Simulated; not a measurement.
# BaHfS3: what a guessed cell relaxes into

Where does this trial cell of BaHfS3 go when cell and atoms are let free, and does the end survive a random kick?

Computed with an electronic-structure code (DFT PBE, scalar-relativistic, plane waves, PAW, unless a step's input says otherwise).

## 1. The structure to begin with

The structure is tetragonal, space group P4/mbm (No. 127). Conventional cell: a = 6.985 Å, b = 6.985 Å, c = 5.098 Å, α = 90.00°, β = 90.00°, γ = 90.00°. Ba (site symmetry mmm) is surrounded by 8 S at 3.22 to 3.49 Å. Hf (site symmetry 4/m) has 6 S at 2.52 to 2.55 Å in its first shell of neighbours. Around S (site symmetry m2m) lie 2 Hf at 2.52 Å and 2 Ba at 3.22 Å. Around S (site symmetry 4/m) lie 2 Hf at 2.55 Å and 4 Ba at 3.49 Å.

As a file:

```xyz
10
Lattice="6.9847 0.0000 0.0000 0.0000 6.9847 0.0000 0.0000 0.0000 5.0976" Properties=species:S:1:pos:R:3 pbc="T T T"
Ba    0.0000    3.4924    2.5488
Ba    3.4924    0.0000    2.5488
Hf    3.4924    3.4924    0.0000
Hf    0.0000    0.0000    0.0000
S     5.5936    2.1013    0.0000
S     4.8835    5.5936    0.0000
S     3.4924    3.4924    2.5488
S     1.3911    4.8835    0.0000
S     2.1013    1.3911    0.0000
S     0.0000    0.0000    2.5488
```

The start is the relaxed end of an invented cell (made as: perovskite family, tilts a0a0c+ (P4/mbm, No. 127)), taken up again for a closer look.

## 2. A first look at the guess

The input, input.yaml:

```yaml
crystal:
  lattice:
    - [6.9847241, 0.0, 0.0]
    - [0.0, 6.9847241, 0.0]
    - [0.0, 0.0, 5.097591]
  atoms:
    - { symbol: Ba, position: [0.0, 0.5, 0.5] }
    - { symbol: Ba, position: [0.5, 0.0, 0.5] }
    - { symbol: Hf, position: [0.5, 0.5, 0.0] }
    - { symbol: Hf, position: [0.0, 0.0, 0.0] }
    - { symbol: S, position: [0.800837, 0.300837, 0.0] }
    - { symbol: S, position: [0.699163, 0.800837, 0.0] }
    - { symbol: S, position: [0.5, 0.5, 0.5] }
    - { symbol: S, position: [0.199163, 0.699163, 0.0] }
    - { symbol: S, position: [0.300837, 0.199163, 0.0] }
    - { symbol: S, position: [0.0, 0.0, 0.5] }
basis:
  ecutwfc: 420
kpoints:
  mp_grid: { grid: [4, 4, 4] }
hamiltonian:
  xc: pbe
scf:
  occupations: { method: gaussian, width: 0.1 }
  lower_state_search: "off"
output:
  forces: true
  stress: true
  eigenvalues: true
```

The run is started by

```sh
$ dft run input.yaml --threads 4 --pin off --max-ram 8192MiB --backend cpu --events-out ev --progress --plain --runs-dir out
```

Output, cut to the lines that bear on the results:

```text
Warning: RAYON_NUM_THREADS=4 ignored (pool sized by the plan → 4); use --threads N
[...]
Pseudopotentials: kind: paw
Pseudopotential: Ba, paw, valence charge 10, recommended cutoff 420 eV (normal), Ba.paw
Pseudopotential: Hf, paw, valence charge 26, recommended cutoff 420 eV (normal), Hf.paw
Pseudopotential: S, paw, valence charge 6, recommended cutoff 420 eV (normal), S.paw
Functional definition: PBE
[...]
Crystal: 10 atoms, lattice volume = 248.693 Å³
Basis set: ecut = 420 eV, 4893 PW (Γ), exchange–correlation on 96×96×72 points (8 copies of the dense FFT grid, shifted against one another)
Bands: 65, of which v1, the nominal top of the filled ones, is band 54 counted from 1 (53 counted from 0)
Symmetry: 16 space group operations
[...]
E sigma→0 (E₀):  -48772.624852 eV
Fermi energy:    9.123167 eV
[...]
--- Forces (eV/Å), atoms counted from 1 ---
  atom   1  Ba    -0.00000000     0.00000000     0.00000000
  atom   2  Ba    -0.00000000    -0.00000000     0.00000000
  atom   3  Hf     0.00000000    -0.00000000     0.00000000
  atom   4  Hf     0.00000000     0.00000000     0.00000000
  atom   5  S      0.00120865     0.00120865     0.00000000
  atom   6  S     -0.00120865     0.00120865     0.00000000
  atom   7  S      0.00000000     0.00000000     0.00000000
  atom   8  S     -0.00120865    -0.00120865     0.00000000
[...]
--- Stress (GPa, compression-positive) ---
        0.014200       0.000000       0.000000
        0.000000       0.014200       0.000000
        0.000000       0.000000       0.094945
  P = ⅓ Tr σ = 0.0411 GPa (0.411 kbar)
--- Band table (eV; the first three rows and the last of 18) ---
[...]
```

Run time: 2.9 s. Hardware: 4 threads of AMD EPYC 9R45 (Zen 5), shared host; peak memory 0.9 GiB.

Read-out: pressure 0.0 GPa, largest force 0.00 eV/Å, gap on this mesh 0.88 eV. The coarse relaxation is skipped.

## 3. Full relaxation

Edit input.yaml of step 2 so:

```diff
@@ -19,3 +19,3 @@
 kpoints:
-  mp_grid: { grid: [4, 4, 4] }
+  mp_grid: { grid: [4, 4, 6] }
 hamiltonian:
@@ -23,4 +23,3 @@
 scf:
-  occupations: { method: gaussian, width: 0.1 }
-  lower_state_search: "off"
+  occupations: { method: gaussian, width: 0.02 }
 output:
@@ -29 +28,6 @@
   eigenvalues: true
+relax:
+  adjacent_minimum: "off"
+  f_tol: 0.01
+  max_steps: 80
+  cell: { stress_tol: 0.05 }
```

The run is started by

```sh
$ dft run input.yaml --threads 4 --pin off --max-ram 8192MiB --backend cpu --events-out ev --progress --plain --runs-dir out
```

Output:

```text
Warning: RAYON_NUM_THREADS=4 ignored (pool sized by the plan → 4); use --threads N
Engine: dft, x86_64-unknown-linux-gnu
[... 5 set-up lines as earlier in the session ...]
  parameter kappa = 0.804
  parameter beta = 0.06672455060314922
  exchange = pbe_x(kappa = kappa, mu = beta*pi^2/3)
  correlation = pbe_c(beta = beta)
Crystal: 10 atoms, lattice volume = 248.693 Å³
Basis set: ecut = 420 eV, 4893 PW (Γ), exchange–correlation on 96×96×72 points (8 copies of the dense FFT grid, shifted against one another)
Bands: 65, of which v1, the nominal top of the filled ones, is band 54 counted from 1 (53 counted from 0)
[... 1 set-up line as earlier in the session ...]
Space group: P4/mbm (ITA 127), of the structure as read, at distance tolerance 6.3e-5 Å
k-points: 24 of 96
Non-local potential: Ba, projectors of the file, l = 0: 3, l = 1: 2, l = 2: 2, l = 3: 2
Non-local potential: Hf, projectors of the file, l = 0: 3, l = 1: 2, l = 2: 2, l = 3: 3
Non-local potential: S, projectors of the file, l = 0: 2, l = 1: 2, l = 2: 2
PAW form: soft (Blöchl's): semilocal exchange-correlation on the pseudo side does not see the compensation charge
PAW one-centre angular grid: Ba, 194 points (default); XC on 64 Gauss nodes
PAW one-centre angular grid: Hf, 590 points (default); XC on 64 Gauss nodes
PAW one-centre angular grid: S, 110 points (default); XC on 64 Gauss nodes
Initial density: superposition of atomic densities (neutral atoms: chi_scale 0, normalization atom), corrected by the library's trained network
Initial wavefunctions: pseudopotential atomic-orbital guess
Functional: x = pbe(κ = 0.804, μ = 0.2195149727645171), c = pbe(β = 0.06672455060314922)
SCF iter   1: F=—  HF=-48772.635071 eV  |F-HF|=—  |Δ(HF+E_count)|=         —  Δρ=1.51e-3  dr2=6.08e-3  ethr=1.77e-3  ⟨swp⟩=8.0  Hψ=6387  notcnv=0  defer=11
preconditioner: auto → Resta (q_TF=auto, 2.374 Å⁻¹)  ε∞=4.7  [insulator: Δε(μ)=0.855 eV  Ē_g=11.492 eV  σ=0.020 eV  W_gap=1.00  n_scr=62 (ndim 8)  ℏωp=22.1 eV  f_vac=0.007  D(μ)=0.00/eV (n_scr^D=0)  ε∞_Penn≈4.7]
SCF iter   2: F=—  HF=-48772.635986 eV  |F-HF|=—  |Δ(HF+E_count)|=   9.15e-4  Δρ=7.37e-4  dr2=1.13e-3  ethr=5.63e-6  ⟨swp⟩=2.6  Hψ=3423  notcnv=0  defer=97
SCF iter   3: F=—  HF=-48772.636400 eV  |F-HF|=—  |Δ(HF+E_count)|=   4.14e-4  Δρ=1.82e-4  dr2=8.67e-5  ethr=1.04e-6  ⟨swp⟩=2.0  Hψ=2453  notcnv=0  defer=97
SCF iter   4: F=—  HF=-48772.636869 eV  |F-HF|=—  |Δ(HF+E_count)|=   4.69e-4  Δρ=8.98e-5  dr2=2.23e-5  ethr=8.03e-8  ⟨swp⟩=2.0  Hψ=2737  notcnv=0  defer=97
SCF iter   5: F=—  HF=-48772.636870 eV  |F-HF|=—  |Δ(HF+E_count)|=   1.35e-6  Δρ=3.37e-5  dr2=4.19e-6  ethr=2.07e-8  ⟨swp⟩=2.0  Hψ=2742  notcnv=0  defer=97
SCF iter   6: F=—  HF=-48772.636869 eV  |F-HF|=—  |Δ(HF+E_count)|=   8.30e-7  Δρ=1.39e-5  dr2=7.62e-7  ethr=3.88e-9  ⟨swp⟩=2.0  Hψ=2417  notcnv=0  defer=97
SCF iter   7: F=-48772.636870 eV  HF=-48772.636870 eV  |F-HF|=1.57e-8  |Δ(HF+E_count)|=   3.25e-7  Δρ=3.44e-6  dr2=5.88e-8  ethr=9.26e-11  ⟨swp⟩=9.8  Hψ=8506  notcnv=0
SCF 1 converged in 7 iterations: F = -48772.636870 eV  dr2 = 5.88e-8
relax step   1: F+E_penalty+E_count = -48772.63686958 eV  Δ(F+E_penalty+E_count) = +0.000e0 eV  max|allowed force component| = 1.619e-3 eV/Å  Δτ_max = 0.0000 Å  P = +0.027 GPa  Ω = 248.693 Å³  (7 SCF iters, dr2 threshold 1.00e-7 eV, accepted)
Initial density: handed on by an earlier stage of this run
Initial wavefunctions: pseudopotential atomic-orbital guess (no wavefunctions were taken with the density)
iter 1 solved again at ethr=1.66e-7 eV; its pass at ethr=3.10e-3 eV (dr2=1.80e-4 eV) is discarded
SCF iter   1: F=—  HF=-48772.636419 eV  |F-HF|=—  |Δ(HF+E_count)|=         —  Δρ=3.70e-6  dr2=5.63e-8  ethr=1.66e-7  ⟨swp⟩=4.1  Hψ=11280  notcnv=0  defer=1
eigensolver tolerance schedule: the retry pair's looser diagonalisation over-reported the residual by 3193.60 of it (diagonalisation noise at 0.21 of the residual, at the tolerance the schedule requests for it); recorded, not acted on — ethr = c·dr2/N_el stays at c = 1.0e-1
preconditioner: auto → Resta (q_TF=auto, 2.374 Å⁻¹)  ε∞=4.7  [insulator: Δε(μ)=0.881 eV  Ē_g=11.491 eV  σ=0.020 eV  W_gap=1.00  n_scr=62 (ndim 8)  ℏωp=22.1 eV  f_vac=0.007  D(μ)=0.00/eV (n_scr^D=0)  ε∞_Penn≈4.7]
SCF iter   2: F=—  HF=-48772.636870 eV  |F-HF|=—  |Δ(HF+E_count)|=   4.51e-4  Δρ=2.64e-6  dr2=3.44e-8  ethr=5.21e-11  ⟨swp⟩=3.0  Hψ=3394  notcnv=0  defer=1
SCF iter   3: F=—  HF=-48772.636870 eV  |F-HF|=—  |Δ(HF+E_count)|=   1.34e-8  Δρ=1.46e-6  dr2=1.30e-8  ethr=3.18e-11  ⟨swp⟩=3.0  Hψ=2873  notcnv=0  defer=1
SCF iter   4: F=—  HF=-48772.636870 eV  |F-HF|=—  |Δ(HF+E_count)|=   6.74e-9  Δρ=7.74e-7  dr2=6.32e-10  ethr=1.21e-11  ⟨swp⟩=2.0  Hψ=2652  notcnv=0  defer=1
SCF iter   5: F=—  HF=-48772.636870 eV  |F-HF|=—  |Δ(HF+E_count)|=  7.79e-10  Δρ=3.42e-7  dr2=1.23e-10  ethr=1.00e-12  ⟨swp⟩=2.0  Hψ=2476  notcnv=0  defer=1
SCF iter   6: F=-48772.636870 eV  HF=-48772.636870 eV  |F-HF|=5.82e-11  |Δ(HF+E_count)|=  1.60e-10  Δρ=1.83e-7  dr2=3.62e-11  ethr=1.00e-12  ⟨swp⟩=5.8  Hψ=5968  notcnv=0
SCF 2 converged in 6 iterations: F = -48772.636870 eV  dr2 = 3.62e-11
relax step   2: F+E_penalty+E_count = -48772.63686960 eV  Δ(F+E_penalty+E_count) = -1.823e-8 eV  max|allowed force component| = 1.617e-3 eV/Å  Δτ_max = 0.0000 Å  P = +0.027 GPa  Ω = 248.693 Å³  stress off target by 3.16e-2 GPa  SCF on the basis re-selected at this cell (its energy is not comparable with the rows above)  (6 SCF iters)
basis re-selected at this cell: Δ(F+E_penalty+E_count) = -1.823e-8 eV, ΔP = +0.000 GPa vs the last step (what re-selecting the basis moved, of the pressure what is left beyond the Pulay correction that the steps carried, after the strain that the cell walked since its last selection, with what the two solves' SCF thresholds leave and, on support functions, any second-order correction that the steps lacked; it is no measure of the basis error at this ecutwfc). This SCF's stress stands 3.16e-2 GPa from its target on what of the cell is left free (relax.cell.stress_tol is 5.00e-2 GPa) and its largest allowed force component is 1.62e-3 eV/Å (relax.f_tol is 1.00e-2 eV/Å): within both
SCF converged after 6 iterations
Free energy (F): -48772.636870 eV
Harris-Foulkes:  -48772.636870 eV  (|F-HF|=5.82e-11)
Internal energy: -48772.636870 eV  (E = F + TS)
E sigma→0 (E₀):  -48772.636870 eV
Fermi energy:    9.123698 eV
--- Per-component energies (eV) ---
  E_band       = -492.066699
  E_kinetic    = 1820.890647
  E_local      = -16908.149438  (includes V_loc(G=0)·N_el)
  E_nonlocal   = -2204.889093
  E_hartree    = 7690.596603
  E_xc         = -1521.716384
  E_vxc        = -1331.881750  (∫ρ·V_xc dr)
  E_paw        = -27906.160879  (= ΣΔE_a)
  E_vpaw       = 2750.769766  (= ΣTr[D̂ρ^β])
  E_aug_tail   = 0.000003  (compensation charges beyond the density's cutoff)
  E_ewald      = -9743.208328
  E_smearing   = -0.000000  (= −TS)
  E_closure    = -0.000000  (closes the sum)
  Σ components = -48772.636870   (vs F -48772.636870, Δ=0.00e0)
--- Forces (eV/Å), atoms counted from 1 ---
  atom   1  Ba     0.00000000     0.00000000     0.00000000
  atom   2  Ba    -0.00000000    -0.00000000     0.00000000
  atom   3  Hf     0.00000000    -0.00000000     0.00000000
  atom   4  Hf     0.00000000     0.00000000     0.00000000
  atom   5  S      0.00161688     0.00161688     0.00000000
  atom   6  S     -0.00161688     0.00161688     0.00000000
  atom   7  S      0.00000000    -0.00000000     0.00000000
  atom   8  S     -0.00161688    -0.00161688     0.00000000
  atom   9  S      0.00161688    -0.00161688     0.00000000
  atom  10  S      0.00000000     0.00000000     0.00000000
  max |Σ_I F_I| component: 5.20e-18 eV/Å
--- Stress (GPa, compression-positive) ---
        0.024804       0.000000       0.000000
        0.000000       0.024804       0.000000
        0.000000       0.000000       0.031585
  P = ⅓ Tr σ = 0.0271 GPa (0.271 kbar)
--- Band table (eV; the first three rows and the last of 24) ---
  k-point 0: bands = ["-53.4954", "-53.4953", "-22.1601", "-22.1595", "-22.1456", "-22.1456", "-22.1359", "-22.1359", "-18.1170", "-18.1081", "-3.8901", "-3.7928", "-3.7928", "-3.4519", "-3.4515", "-3.4510", "-3.4510", "-3.4479", "-3.4479", "-3.4470", "-3.4470", "-3.4395", "-3.4373", "-3.4339", "-3.4339", "-3.4265", "-3.4265", "-3.3359", "-3.3359", "-3.3157", "-3.2727", "-3.1539", "-2.7782", "-2.7679", "-2.0867", "-2.0867", "3.9936", "4.7653", "5.1507", "5.7163", "5.7763", "5.7763", "6.0485", "6.0485", "6.5771", "7.1261", "7.1261", "7.6818", "7.7541", "7.7541", "7.7964", "8.3911", "8.5111", "8.5111", "9.5644", "9.5644", "9.8566", "11.1935", "11.8398", "11.9056", "11.9056", "11.9123", "12.1942", "12.5041", "13.1887"]
  k-point 1: bands = ["-53.4954", "-53.4953", "-22.1620", "-22.1614", "-22.1455", "-22.1455", "-22.1358", "-22.1358", "-18.1159", "-18.1072", "-4.0392", "-3.7350", "-3.7350", "-3.4807", "-3.4711", "-3.4695", "-3.4501", "-3.4501", "-3.4479", "-3.4465", "-3.4465", "-3.4408", "-3.4373", "-3.4338", "-3.4338", "-3.4283", "-3.4264", "-3.4264", "-3.3324", "-3.3324", "-3.1874", "-3.0101", "-2.6065", "-2.6033", "-2.1819", "-2.1819", "3.8826", "4.8952", "5.1566", "5.4002", "5.7221", "5.7221", "5.9068", "5.9068", "6.0678", "7.3170", "7.3170", "7.4654", "7.5970", "7.5970", "7.6809", "7.9346", "8.3931", "8.3931", "9.8938", "10.2313", "10.2313", "11.3566", "12.0492", "12.1217", "12.1217", "12.3840", "12.9860", "13.1878", "13.3395"]
  k-point 2: bands = ["-53.4954", "-53.4953", "-22.1658", "-22.1652", "-22.1454", "-22.1454", "-22.1357", "-22.1357", "-18.1137", "-18.1053", "-4.2575", "-3.6747", "-3.5983", "-3.5983", "-3.5120", "-3.5104", "-3.4479", "-3.4477", "-3.4466", "-3.4466", "-3.4451", "-3.4451", "-3.4391", "-3.4373", "-3.4337", "-3.4337", "-3.4265", "-3.4265", "-3.3225", "-3.3225", "-2.8639", "-2.7346", "-2.4162", "-2.3963", "-2.3963", "-2.3846", "3.5317", "4.8198", "5.1685", "5.1811", "5.4279", "5.5512", "5.5512", "5.8790", "5.8790", "6.7924", "6.7972", "6.7972", "7.0929", "8.1512", "8.2518", "8.2518", "8.3084", "8.3084", "9.9742", "11.3619", "11.3619", "11.5641", "12.3154", "12.5648", "12.5648", "12.8430", "13.0584", "13.0853", "13.3124"]
  k-point 23: bands = ["-53.4954", "-53.4954", "-22.1674", "-22.1674", "-22.1457", "-22.1457", "-22.1354", "-22.1354", "-18.1084", "-18.1084", "-3.9256", "-3.9256", "-3.7789", "-3.7789", "-3.4520", "-3.4520", "-3.4496", "-3.4496", "-3.4452", "-3.4452", "-3.4409", "-3.4409", "-3.4355", "-3.4355", "-3.4314", "-3.4314", "-3.4298", "-3.4298", "-3.2855", "-3.2855", "-3.1478", "-3.1478", "-2.2098", "-2.2098", "-1.9716", "-1.9716", "3.8591", "3.8591", "4.8279", "4.8279", "5.1484", "5.1484", "6.2059", "6.2059", "6.5052", "6.5052", "6.7081", "6.7081", "7.1183", "7.1183", "7.2814", "7.2814", "8.4491", "8.4491", "11.3922", "11.3922", "12.0206", "12.0206", "12.3961", "12.3961", "13.3705", "13.3705", "13.7703", "13.7703", "13.9017"]
--- Relaxed structure (1 steps of the walk, 1 accepted, 1 SCFs on fresh bases) ---
  F+E_penalty+E_count = -48772.63686960 eV   max|allowed force component| = 1.617e-3 eV/Å   (the final SCF, on the basis selected at the relaxed cell)
  cell:  # Å, volume = 248.6930 Å³
    - [6.9847241, 0.0, 0.0]
    - [0.0, 6.9847241, 0.0]
    - [0.0, 0.0, 5.097591]
  atoms:
    - { symbol: Ba, position: [0.0, 0.5, 0.5] }
    - { symbol: Ba, position: [0.5, 0.0, 0.5] }
    - { symbol: Hf, position: [0.5, 0.5, 0.0] }
    - { symbol: Hf, position: [0.0, 0.0, 0.0] }
    - { symbol: S, position: [0.8008370000000001, 0.300837, 0.0] }
    - { symbol: S, position: [0.699163, 0.8008370000000001, 0.0] }
    - { symbol: S, position: [0.5, 0.5, 0.5] }
    - { symbol: S, position: [0.19916300000000003, 0.699163, 0.0] }
    - { symbol: S, position: [0.300837, 0.19916300000000003, 0.0] }
    - { symbol: S, position: [0.0, 0.0, 0.5] }
```

It took 6.1 s on 4 threads of AMD EPYC 9R45 (Zen 5), shared host; peak memory 0.93 GiB.

The steps of the relaxation:

| step | E - E(step 1) (eV/cell) | largest force component (eV/Å) | pressure (GPa) | volume (Å³) |
| --- | --- | --- | --- | --- |
| 1 | 0.0000 | 0.0016 | 0.03 | 248.69 |
| 2 | 0.0000 | 0.0016 | 0.03 | 248.69 |

Step 1 is the start. Step 2 repeats the geometry before it on a plane-wave basis chosen anew for that cell, so its energy need not be comparable with the rows above.

|  | before | after | change |
| --- | --- | --- | --- |
| a (Å) | 6.985 | 6.985 | 0.0 % |
| b (Å) | 6.985 | 6.985 | 0.0 % |
| c (Å) | 5.098 | 5.098 | 0.0 % |
| volume (Å³/atom) | 24.87 | 24.87 | 0.0 % |
| shortest distance (Å) | 2.520 | 2.520 | 0.0 % |
| space group (0.01 Å) | P4/mbm | P4/mbm | same |

The run keeps the 16 symmetry operations of the start, so it could not have lowered the symmetry.

## 4. A run with other settings

Edit input.yaml of step 3 so:

```diff
@@ -24,10 +24,8 @@
   occupations: { method: gaussian, width: 0.02 }
+  n_extra_bands: 8
+  convergence: { dr2_threshold: 1.0e-06 }
 output:
   forces: true
+  eigenvalues: true
   stress: true
-  eigenvalues: true
-relax:
-  adjacent_minimum: "off"
-  f_tol: 0.01
-  max_steps: 80
-  cell: { stress_tol: 0.05 }
+total_charge: -1
```

The run is started by

```sh
$ dft run input.yaml --threads 4 --pin off --max-ram 8192MiB --backend cpu --events-out ev --progress --plain --runs-dir out
```

Output, cut to the lines that bear on the results:

```text
Warning: scf.convergence.dr2_threshold = 1e-6 eV is looser than this run's default, which is 1e-7 eV or tighter. The error in the forces grows as the threshold's square root, so leave the key out unless less accurate forces are enough
Warning: output.stress: scf.convergence.dr2_threshold = 1e-6 eV is looser than the 1e-9 eV advised for a printed stress (1e-10 eV for each atom of the cell: 10). What an SCF threshold leaves in a stress goes as its square root, and in the free energy as the threshold itself, and one [...]
Warning: RAYON_NUM_THREADS=4 ignored (pool sized by the plan → 4); use --threads N
scf.n_extra_bands = 8 over 55 filled bands (N_el = 109.0): the run solves 63 bands
[...]
Fermi energy:    10.547680 eV
[...]
--- Forces (eV/Å), atoms counted from 1 ---
  atom   1  Ba     0.00000000     0.00000000     0.00000000
  atom   2  Ba    -0.00000000    -0.00000000     0.00000000
  atom   3  Hf     0.00000000    -0.00000000     0.00000000
  atom   4  Hf     0.00000000     0.00000000     0.00000000
  atom   5  S      0.01850168     0.01850168     0.00000000
  atom   6  S     -0.01850168     0.01850168     0.00000000
  atom   7  S      0.00000000    -0.00000000     0.00000000
  atom   8  S     -0.01850168    -0.01850168     0.00000000
[...]
--- Stress (GPa, compression-positive) ---
       -2.479265       0.000000       0.000000
        0.000000      -2.479265       0.000000
        0.000000       0.000000      -2.354320
  P = ⅓ Tr σ = -2.4376 GPa (-24.376 kbar)
--- Band table (eV; the first three rows and the last of 24) ---
[...]
```

It took 4.3 s on 4 threads of AMD EPYC 9R45 (Zen 5), shared host; peak memory 0.94 GiB.

## 5. Checking the result

This run ends as converged, with warnings (force scf threshold loose, stress scf threshold loose). Its log warns: «scf.convergence.dr2_threshold = 1e-6 eV is looser than this run's default, which is 1e-7 eV or tighter. The error in the forces grows as the threshold's square root ...»

The suspect setting: total_charge is -1. With this charge the calculation describes a differently charged system.

The way back: delete total_charge (the default then holds).

```tsv
run	ending	energy change	pressure (GPa)	gap (eV)	force (eV/Å)	cycles	time
step 3	converged	-	0.0	0.88	0.00	-	6.1 s
altered	converged	not comparable	-2.4	0.00	0.03	8	4.3 s
```

After a change of charge the difference of the totals has no physical meaning; the pressure goes from 0.0 to -2.4 GPa, the Fermi level moves into a band, so no gap parts filled from empty levels (it was 0.88 eV) and the largest force goes from 0.00 to 0.03 eV/Å. A charged periodic cell is neutralised by a uniform background, so its energy and pressure also depend on the cell's size.

## 6. Reference for the kick test

The input, input.yaml:

```yaml
crystal:
  lattice:
    - [0.0, 0.0, 5.097591]
    - [6.9847241, 0.0, 0.0]
    - [0.0, 6.9847241, 0.0]
  atoms:
    - { symbol: Ba, position: [0.5, 0.0, 0.5] }
    - { symbol: Ba, position: [0.5, 0.5, 0.0] }
    - { symbol: Hf, position: [0.0, 0.5, 0.5] }
    - { symbol: Hf, position: [0.0, 0.0, 0.0] }
    - { symbol: S, position: [0.0, 0.800837, 0.300837] }
    - { symbol: S, position: [0.0, 0.699163, 0.800837] }
    - { symbol: S, position: [0.5, 0.5, 0.5] }
    - { symbol: S, position: [0.0, 0.199163, 0.699163] }
    - { symbol: S, position: [0.0, 0.300837, 0.199163] }
    - { symbol: S, position: [0.5, 0.0, 0.0] }
basis:
  ecutwfc: 420
kpoints:
  mp_grid: { grid: [4, 2, 2] }
hamiltonian:
  xc: pbe
scf:
  occupations: { method: gaussian, width: 0.1 }
  lower_state_search: "off"
output:
  forces: true
  stress: true
  eigenvalues: true
```

The run is started by

```sh
$ dft run input.yaml --threads 4 --pin off --max-ram 8192MiB --backend cpu --events-out ev --progress --plain --runs-dir out
```

Output, cut to the lines that bear on the results:

```text
Warning: RAYON_NUM_THREADS=4 ignored (pool sized by the plan → 4); use --threads N
[...]
[... 5 set-up lines as earlier in the session ...]
[...]
Crystal: 10 atoms, lattice volume = 248.693 Å³
[...]
  atom   5  S      0.02538071     0.02538071     0.00000000
  atom   6  S     -0.02538071     0.02538071     0.00000000
  atom   7  S      0.00000000    -0.00000000    -0.00000000
  atom   8  S     -0.02538071    -0.02538071     0.00000000
[...]
--- Stress (GPa, compression-positive) ---
        0.570839       0.000000       0.000000
        0.000000       0.570839       0.000000
        0.000000       0.000000      -0.099854
  P = ⅓ Tr σ = 0.3473 GPa (3.473 kbar)
--- Band table (eV; the first three rows and the last of 9) ---
[...]
```

Run time: 1.3 s. Hardware: 4 threads of AMD EPYC 9R45 (Zen 5), shared host; peak memory 0.82 GiB.

The cell holds 10 atoms.

[end of part 1 of 3]
